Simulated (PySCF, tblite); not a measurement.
# C₇H₆O₂S: diradical character, part 3 of 3

tblite 0.8.0 and PySCF 2.14.0. Atoms count from 0. Earlier steps stand in the parts before.

## (12) Diradical character: CASSCF and SC-NEVPT2/def2-SVP (8,8), geometry of multiplicity 1

The job: settings as JSON, then the geometry in Å.

```
{"job": {"kind": "cas", "basis": "def2-SVP", "active": "natural", "max": 8}, "charge": 0, "high_spin_multiplicity": 3}
O     -1.868028     2.186754    -0.839018
C     -1.506681     1.101781    -0.402803
C     -0.085030     0.741148    -0.308556
C      0.334565    -0.484484     0.197970
S      2.011824    -0.969833     0.342019
C      2.913295     0.439963    -0.314442
C     -0.606518    -1.436006     0.640167
C     -2.051360    -1.196571     0.589764
O     -2.858415    -2.031649     0.973666
C     -2.467213     0.099896     0.053197
H      0.611199     1.502710    -0.659723
H      2.737552     1.346975     0.281632
H      3.975159     0.168889    -0.240657
H      2.666407     0.621983    -1.370234
H     -0.288600    -2.401713     1.041000
H     -3.533452     0.328043    -0.006803
```

With the program's defaults for keys left out, this is: CASSCF and SC-NEVPT2/def2-SVP spin states, gas phase.

The log of the run:

```text
start orbitals: natural orbitals of the high-spin HF determinant (converged)
active space: 8 electrons in 8 orbitals, 36 closed; orbitals optimised for multiplicities 3 1
macro   0  E = -815.3893562941  dE =  0.000e+00  |g| = 8.665e-02
macro   1  E = -815.3923198328  dE = -2.964e-03  |g| = 3.059e-02
macro   2  E = -815.3927661239  dE = -4.463e-04  |g| = 9.867e-03
macro   3  E = -815.3927850391  dE = -1.892e-05  |g| = 3.961e-03
macro   4  E = -815.3927882891  dE = -3.250e-06  |g| = 1.174e-03
macro   5  E = -815.3927886128  dE = -3.237e-07  |g| = 4.743e-04
macro   6  E = -815.3927886618  dE = -4.896e-08  |g| = 1.679e-04
CASSCF converged, mean energy = -815.3927886618
2S+1 = 3  root 0  E(CAS) = -815.40139850  E(NEVPT2) = -816.66928832  occupations 1.942 1.916 1.888 1.005 1.003 0.110 0.085 0.051
2S+1 = 3  root 1  E(CAS) = -815.28459820  occupations 1.923 1.909 1.370 1.246 1.006 0.388 0.098 0.061
2S+1 = 1  root 0  E(CAS) = -815.38417882  E(NEVPT2) = -816.65242701  occupations 1.930 1.919 1.897 1.060 0.962 0.101 0.077 0.053
2S+1 = 1  root 1  E(CAS) = -815.31728035  occupations 1.937 1.905 1.869 1.229 0.801 0.118 0.091 0.049
2S+1 = 1  root 2  E(CAS) = -815.27651470  occupations 1.931 1.909 1.554 1.511 0.628 0.307 0.103 0.057
D(spin-spin) = 0.0361 cm-1, E/D = 0.317
D(spin-orbit) = 0.0000 cm-1, D(total) = 0.0361 cm-1, E/D = 0.317
```

It took 22 s on 1 thread of Arm Neoverse N1, shared host; peak memory 0.56 GiB.

In short:

```
                   quantity          value
                 J (CASSCF)      1890 cm⁻¹
                 J (NEVPT2)      1850 cm⁻¹
low less high spin (NEVPT2)  10.6 kcal/mol
         diradical index y0           0.96
               zero-field D     0.036 cm⁻¹
```

## (13) Diradical character: CASSCF and SC-NEVPT2/def2-SVP (4,4), geometry of multiplicity 1

The job, as its differences from that of step 12:

```diff
@@ -1,2 +1,2 @@
-{"job": {"kind": "cas", "basis": "def2-SVP", "active": "natural", "max": 8}, "charge": 0, "high_spin_multiplicity": 3}
+{"job": {"kind": "cas", "basis": "def2-SVP", "active": "natural", "max": 4, "thr": 0.006, "orbitals": "low"}, "charge": 0, "high_spin_multiplicity": 3}
 O     -1.868028     2.186754    -0.839018
```

Method: CASSCF and SC-NEVPT2/def2-SVP spin states, gas phase.

The log of the run:

```text
start orbitals: natural orbitals of the high-spin HF determinant (converged)
active space: 4 electrons in 4 orbitals, 38 closed; orbitals optimised for multiplicities 1
macro   0  E = -815.2405452426  dE =  0.000e+00  |g| = 4.000e-01
macro   1  E = -815.2958560814  dE = -5.531e-02  |g| = 1.444e-01
macro   2  E = -815.3072297661  dE = -1.137e-02  |g| = 1.475e-01
macro   3  E = -815.3141422017  dE = -6.912e-03  |g| = 6.401e-02
macro   4  E = -815.3158723509  dE = -1.730e-03  |g| = 4.327e-02
macro   5  E = -815.3162055285  dE = -3.332e-04  |g| = 2.351e-02
macro   6  E = -815.3162741860  dE = -6.866e-05  |g| = 6.202e-03
macro   7  E = -815.3162802308  dE = -6.045e-06  |g| = 2.736e-03
macro   8  E = -815.3162816170  dE = -1.386e-06  |g| = 1.198e-03
macro   9  E = -815.3162818370  dE = -2.200e-07  |g| = 5.504e-04
macro  10  E = -815.3162818845  dE = -4.753e-08  |g| = 2.221e-04
CASSCF converged, mean energy = -815.3162818845
2S+1 = 3  root 0  E(CAS) = -815.32070890  E(NEVPT2) = -816.65267600  occupations 1.910 1.000 1.000 0.091
2S+1 = 3  root 1  E(CAS) = -815.19531600  E(NEVPT2) = -816.53457550  occupations 1.359 1.233 1.000 0.408
2S+1 = 1  root 0  E(CAS) = -815.31628188  E(NEVPT2) = -816.64671457  occupations 1.906 1.073 0.927 0.094
2S+1 = 1  root 1  E(CAS) = -815.20375894  E(NEVPT2) = -816.55006578  occupations 1.473 1.338 0.849 0.340
2S+1 = 1  root 2  E(CAS) = -815.12194372  E(NEVPT2) = -816.62580689  occupations 1.990 1.677 0.319 0.014
D(spin-spin) = -0.0633 cm-1, E/D = 0.292
D(spin-orbit) = 0.0000 cm-1, D(total) = -0.0633 cm-1, E/D = 0.292
```

Run time: 25 s. Hardware: 1 thread of Arm Neoverse N1, shared host; peak memory 0.56 GiB.

J and the spin gap of this run are not to be taken as properties: the orbitals were optimised for multiplicity 1 alone, so the other state lies too high.

## (14) Diradical character: PBE0/def2-SVP, geometry of multiplicity 1

The job, as its differences from that of step 13:

```diff
@@ -1,2 +1,2 @@
-{"job": {"kind": "cas", "basis": "def2-SVP", "active": "natural", "max": 4, "thr": 0.006, "orbitals": "low"}, "charge": 0, "high_spin_multiplicity": 3}
+{"job": {"kind": "bs", "xc": "PBE0", "basis": "def2-SVP", "rks": true, "grid": 1}, "charge": 0, "high_spin_multiplicity": 3}
 O     -1.868028     2.186754    -0.839018
```

Method: PBE0/def2-SVP high-spin, broken-symmetry and restricted single points, gas phase.

The log of the run:

```text
high-spin state, multiplicity 3
final grid: 67768 points
cycle   1  E = -817.8513944614  dE = -5.394e-02  |g| = 9.203e-02  |ddm| = 9.096e-01
cycle   2  E = -817.8548344103  dE = -3.440e-03  |g| = 1.158e-01  |ddm| = 2.439e-01
cycle   3  E = -817.8611750547  dE = -6.341e-03  |g| = 3.560e-02  |ddm| = 1.620e-01
cycle   4  E = -817.8622904981  dE = -1.115e-03  |g| = 2.623e-02  |ddm| = 6.509e-02
cycle   5  E = -817.8630887889  dE = -7.983e-04  |g| = 9.118e-03  |ddm| = 8.734e-02
cycle   6  E = -817.8631631861  dE = -7.440e-05  |g| = 3.138e-03  |ddm| = 2.009e-02
cycle   7  E = -817.8631712158  dE = -8.030e-06  |g| = 1.828e-03  |ddm| = 7.594e-03
cycle   8  E = -817.8631748694  dE = -3.654e-06  |g| = 7.312e-04  |ddm| = 4.331e-03
cycle   9  E = -817.8631756749  dE = -8.055e-07  |g| = 3.899e-04  |ddm| = 2.394e-03
cycle  10  E = -817.8631758580  dE = -1.831e-07  |g| = 2.539e-04  |ddm| = 1.058e-03
cycle  11  E = -817.8631759142  dE = -5.616e-08  |g| = 1.035e-04  |ddm| = 6.135e-04
cycle  12  E = -817.8631759276  dE = -1.348e-08  |g| = 5.483e-05  |ddm| = 3.350e-04
cycle  13  E = -817.8631759308  dE = -3.217e-09  |g| = 2.474e-05  |ddm| = 1.535e-04
converged SCF energy = -817.8631759308

broken-symmetry state, M_S = 0, start: spins of the second site flipped
final grid: 67768 points
cycle   1  E = -817.8507624706  dE = -7.630e-03  |g| = 3.900e-02  |ddm| = 2.454e-01
cycle   2  E = -817.8500051217  dE =  7.573e-04  |g| = 7.513e-02  |ddm| = 1.698e-01
cycle   3  E = -817.8524446860  dE = -2.440e-03  |g| = 1.171e-02  |ddm| = 9.672e-02
cycle   4  E = -817.8526393927  dE = -1.947e-04  |g| = 9.363e-03  |ddm| = 4.189e-02
cycle   5  E = -817.8526901127  dE = -5.072e-05  |g| = 3.361e-03  |ddm| = 1.705e-02
cycle   6  E = -817.8526967938  dE = -6.681e-06  |g| = 1.869e-03  |ddm| = 7.092e-03
cycle   7  E = -817.8526998476  dE = -3.054e-06  |g| = 6.339e-04  |ddm| = 3.867e-03
cycle   8  E = -817.8527004669  dE = -6.193e-07  |g| = 3.976e-04  |ddm| = 1.794e-03
cycle   9  E = -817.8527007558  dE = -2.888e-07  |g| = 2.202e-04  |ddm| = 9.984e-04
cycle  10  E = -817.8527009795  dE = -2.237e-07  |g| = 1.730e-04  |ddm| = 9.988e-04
cycle  11  E = -817.8527011959  dE = -2.164e-07  |g| = 1.515e-04  |ddm| = 1.390e-03
cycle  12  E = -817.8527013048  dE = -1.089e-07  |g| = 6.712e-05  |ddm| = 1.128e-03
cycle  13  E = -817.8527013324  dE = -2.754e-08  |g| = 5.733e-05  |ddm| = 5.793e-04
cycle  14  E = -817.8527013428  dE = -1.045e-08  |g| = 2.510e-05  |ddm| = 3.589e-04
cycle  15  E = -817.8527013451  dE = -2.266e-09  |g| = 2.283e-05  |ddm| = 1.489e-04
converged SCF energy = -817.8527013451

<S^2> high spin = 2.0747, broken symmetry = 1.0359
E(HS) - E(BS) = -2298.91 cm-1
J_noodleman = 2298.91 cm-1
J_unprojected = 1149.45 cm-1
J_yamaguchi = 2212.94 cm-1

restricted closed-shell singlet
final grid: 67768 points
cycle   1  E = -817.1947136557  dE =  5.420e-01  |g| = 1.365e+00  |ddm| = 2.534e+00
cycle   2  E = -814.7596814356  dE =  2.435e+00  |g| = 3.076e+00  |ddm| = 5.396e+00
cycle   3  E = -817.5906912820  dE = -2.831e+00  |g| = 8.828e-01  |ddm| = 4.119e+00
cycle   4  E = -817.6268632142  dE = -3.617e-02  |g| = 7.594e-01  |ddm| = 1.703e+00
cycle   5  E = -817.7649836286  dE = -1.381e-01  |g| = 4.343e-01  |ddm| = 1.561e+00
cycle   6  E = -817.7979650747  dE = -3.298e-02  |g| = 1.764e-01  |ddm| = 7.006e-01
cycle   7  E = -817.8022921073  dE = -4.327e-03  |g| = 1.888e-01  |ddm| = 6.091e-01
cycle   8  E = -817.8032431504  dE = -9.510e-04  |g| = 1.689e-01  |ddm| = 1.565e-01
cycle   9  E = -817.8059199047  dE = -2.677e-03  |g| = 1.422e-01  |ddm| = 4.264e-02
cycle  10  E = -817.8102273299  dE = -4.307e-03  |g| = 7.407e-02  |ddm| = 9.420e-02
cycle  11  E = -817.8114193065  dE = -1.192e-03  |g| = 3.641e-02  |ddm| = 6.682e-02
cycle  12  E = -817.8117351184  dE = -3.158e-04  |g| = 1.524e-02  |ddm| = 3.031e-02
cycle  13  E = -817.8118011745  dE = -6.606e-05  |g| = 2.233e-03  |ddm| = 1.828e-02
cycle  14  E = -817.8118024315  dE = -1.257e-06  |g| = 8.625e-04  |ddm| = 2.471e-03
cycle  15  E = -817.8118026460  dE = -2.145e-07  |g| = 2.014e-04  |ddm| = 1.140e-03
cycle  16  E = -817.8118026730  dE = -2.703e-08  |g| = 7.315e-05  |ddm| = 8.233e-04
cycle  17  E = -817.8118026830  dE = -9.939e-09  |g| = 3.652e-05  |ddm| = 4.239e-04
converged SCF energy = -817.8118026830
```

Wall time 80 s (1 thread of Arm Neoverse N1, shared host); peak memory 0.67 GiB.

From this job:

```csv
quantity,value
J (Yamaguchi),2213 cm⁻¹
"low less high spin, projected",13.1 kcal/mol
closed shell less high spin (no spin gap: the broken-symmetry state lies far lower),32.2 kcal/mol
```

## (15) Diradical character: CASSCF and SC-NEVPT2/def2-SVP (2,2) in toluene, geometry of multiplicity 1

The job, as its differences from that of step 14:

```diff
@@ -1,2 +1,2 @@
-{"job": {"kind": "bs", "xc": "PBE0", "basis": "def2-SVP", "rks": true, "grid": 1}, "charge": 0, "high_spin_multiplicity": 3}
+{"job": {"kind": "cas", "basis": "def2-SVP", "active": "magnetic", "solvent": "toluene"}, "charge": 0, "high_spin_multiplicity": 3}
 O     -1.868028     2.186754    -0.839018
```

Level: CASSCF and SC-NEVPT2/def2-SVP spin states, IEF-PCM toluene.

The log of the run:

```text
start orbitals: natural orbitals of the high-spin HF determinant (converged)
active space: 2 electrons in 2 orbitals, 39 closed; orbitals optimised for multiplicities 3 1
macro   0  E = -815.2468921856  dE =  0.000e+00  |g| = 2.648e-01
macro   1  E = -815.2800697736  dE = -3.318e-02  |g| = 1.742e-01
macro   2  E = -815.2890101402  dE = -8.940e-03  |g| = 1.639e-01
macro   3  E = -815.2915710510  dE = -2.561e-03  |g| = 6.401e-02
macro   4  E = -815.2923038086  dE = -7.328e-04  |g| = 2.960e-02
macro   5  E = -815.2928147875  dE = -5.110e-04  |g| = 2.254e-02
macro   6  E = -815.2932239640  dE = -4.092e-04  |g| = 3.043e-02
macro   7  E = -815.2936531581  dE = -4.292e-04  |g| = 3.300e-02
macro   8  E = -815.2938849892  dE = -2.318e-04  |g| = 1.771e-02
macro   9  E = -815.2939668318  dE = -8.184e-05  |g| = 7.628e-03
macro  10  E = -815.2939722752  dE = -5.443e-06  |g| = 3.498e-03
macro  11  E = -815.2939739065  dE = -1.631e-06  |g| = 1.187e-03
macro  12  E = -815.2939741786  dE = -2.721e-07  |g| = 6.888e-04
macro  13  E = -815.2939742227  dE = -4.411e-08  |g| = 2.913e-04
CASSCF converged, mean energy = -815.2939742227
2S+1 = 3  root 0  E(CAS) = -815.29818309  E(NEVPT2) = -816.66209197  occupations 1.000 1.000
2S+1 = 1  root 0  E(CAS) = -815.28976535  E(NEVPT2) = -816.65645923  occupations 1.150 0.850
2S+1 = 1  root 1  E(CAS) = -815.08097123  E(NEVPT2) = -816.65170068  occupations 1.905 0.095
2S+1 = 1  root 2  E(CAS) = -815.05492655  E(NEVPT2) = -816.61019568  occupations 1.910 0.090
D(spin-spin) = -0.0773 cm-1, E/D = 0.142
D(spin-orbit) = 0.0000 cm-1, D(total) = -0.0773 cm-1, E/D = 0.142
```

Run time: 42 s. Hardware: 1 thread of Arm Neoverse N1, shared host; peak memory 0.56 GiB.

The solvent's field is frozen at that of the high-spin determinant; only differences between these total energies have meaning.

From this job:

```csv
quantity,value
J (CASSCF),924 cm⁻¹
J (NEVPT2),618 cm⁻¹
low less high spin (NEVPT2),3.5 kcal/mol
diradical index y0,0.85
zero-field D,-0.077 cm⁻¹
```

## (16) Diradical character (C7H6O2S (quartet)): CASSCF and SC-NEVPT2/def2-SVP, geometry of multiplicity 1

The job, as its differences from that of step 15:

```diff
@@ -1,2 +1,2 @@
-{"job": {"kind": "cas", "basis": "def2-SVP", "active": "magnetic", "solvent": "toluene"}, "charge": 0, "high_spin_multiplicity": 3}
+{"job": {"kind": "cas", "basis": "def2-SVP", "active": "magnetic"}, "charge": 0, "high_spin_multiplicity": 4}
 O     -1.868028     2.186754    -0.839018
```

Method: CASSCF and SC-NEVPT2/def2-SVP spin states, gas phase.

The log of the run:

```text
RuntimeError: Electron number 80 and spin 3 are not consistent
Note mol.spin = 2S = Nalpha - Nbeta, not 2S+1
```

Hardware: 1 thread of Arm Neoverse N1, shared host.

Diagnosis: Charge and multiplicity don't fit the number of electrons: an even count needs an odd multiplicity, and the reverse. Cure: mend the charge or the multiplicity.

## (17) Spin gaps side by side

J for H = −2J S1·S2; the gap is low spin less high spin (projected; unprojected where the broken-symmetry state collapsed; or NEVPT2):

```csv
step,level,geometry,J (cm⁻¹),gap (kcal/mol),time
5,"CASSCF and SC-NEVPT2/def2-SVP (2,2)",geometry of multiplicity 3,798,4.6,44 s
6,"CASSCF and SC-NEVPT2/def2-SVP (8,8)",geometry of multiplicity 3,2209,12.6,22 s
8,PBE0/def2-SVP,geometry of multiplicity 3,2675,15.9,86 s
9,"CASSCF and SC-NEVPT2/def2-SVP (2,2) in toluene",geometry of multiplicity 3,760,4.3,43 s
11,"CASSCF and SC-NEVPT2/def2-SVP (2,2)",geometry of multiplicity 1,651,3.7,42 s
12,"CASSCF and SC-NEVPT2/def2-SVP (8,8)",geometry of multiplicity 1,1850,10.6,22 s
14,PBE0/def2-SVP,geometry of multiplicity 1,2213,13.1,80 s
15,"CASSCF and SC-NEVPT2/def2-SVP (2,2) in toluene",geometry of multiplicity 1,618,3.5,42 s
```

CASSCF times leave out a start SCF that an earlier step had already made.

## (18) Outcome

The summary covers parts 1 to 3.

| quantity | value |
| --- | --- |
| J (CASSCF) (step 5, CASSCF and SC-NEVPT2/def2-SVP (2,2), geometry of multiplicity 3) | 1118 cm⁻¹ |
| J (NEVPT2) (step 5, CASSCF and SC-NEVPT2/def2-SVP (2,2), geometry of multiplicity 3) | 798 cm⁻¹ |
| low less high spin (NEVPT2) (step 5, CASSCF and SC-NEVPT2/def2-SVP (2,2), geometry of multiplicity 3) | 4.6 kcal/mol |
| diradical index y0 (step 5, CASSCF and SC-NEVPT2/def2-SVP (2,2), geometry of multiplicity 3) | 0.86 |
| J (geometry of multiplicity 3) | 760 (CASSCF and SC-NEVPT2/def2-SVP (2,2) in toluene) to 2675 cm⁻¹ (PBE0/def2-SVP) |
| J (geometry of multiplicity 1) | 618 (CASSCF and SC-NEVPT2/def2-SVP (2,2) in toluene) to 2213 cm⁻¹ (PBE0/def2-SVP) |
| relaxed multiplicity 1 less 3 (PBE0-D3(BJ)/def2-SVP, unprojected, ⟨S²⟩ 1.04 and 2.08) | 7.2 kcal/mol |
| runs | 2 failed, 0 ended on unsound input |

In words: Step 7 is set aside for J and the spin gap: the orbitals were optimised for multiplicity 1 alone, so the other state lies too high. The spin gap (geometry of multiplicity 3) runs from 4.3 to 15.9 kcal/mol over the levels; with a spread this wide they need not describe the same pair of states. The levels (geometry of multiplicity 3) with a meaningful J put the high-spin state lower (ferromagnetic coupling), from 760 to 2675 cm⁻¹. The levels (geometry of multiplicity 1) with a meaningful J put the high-spin state lower (ferromagnetic coupling), from 618 to 2213 cm⁻¹.
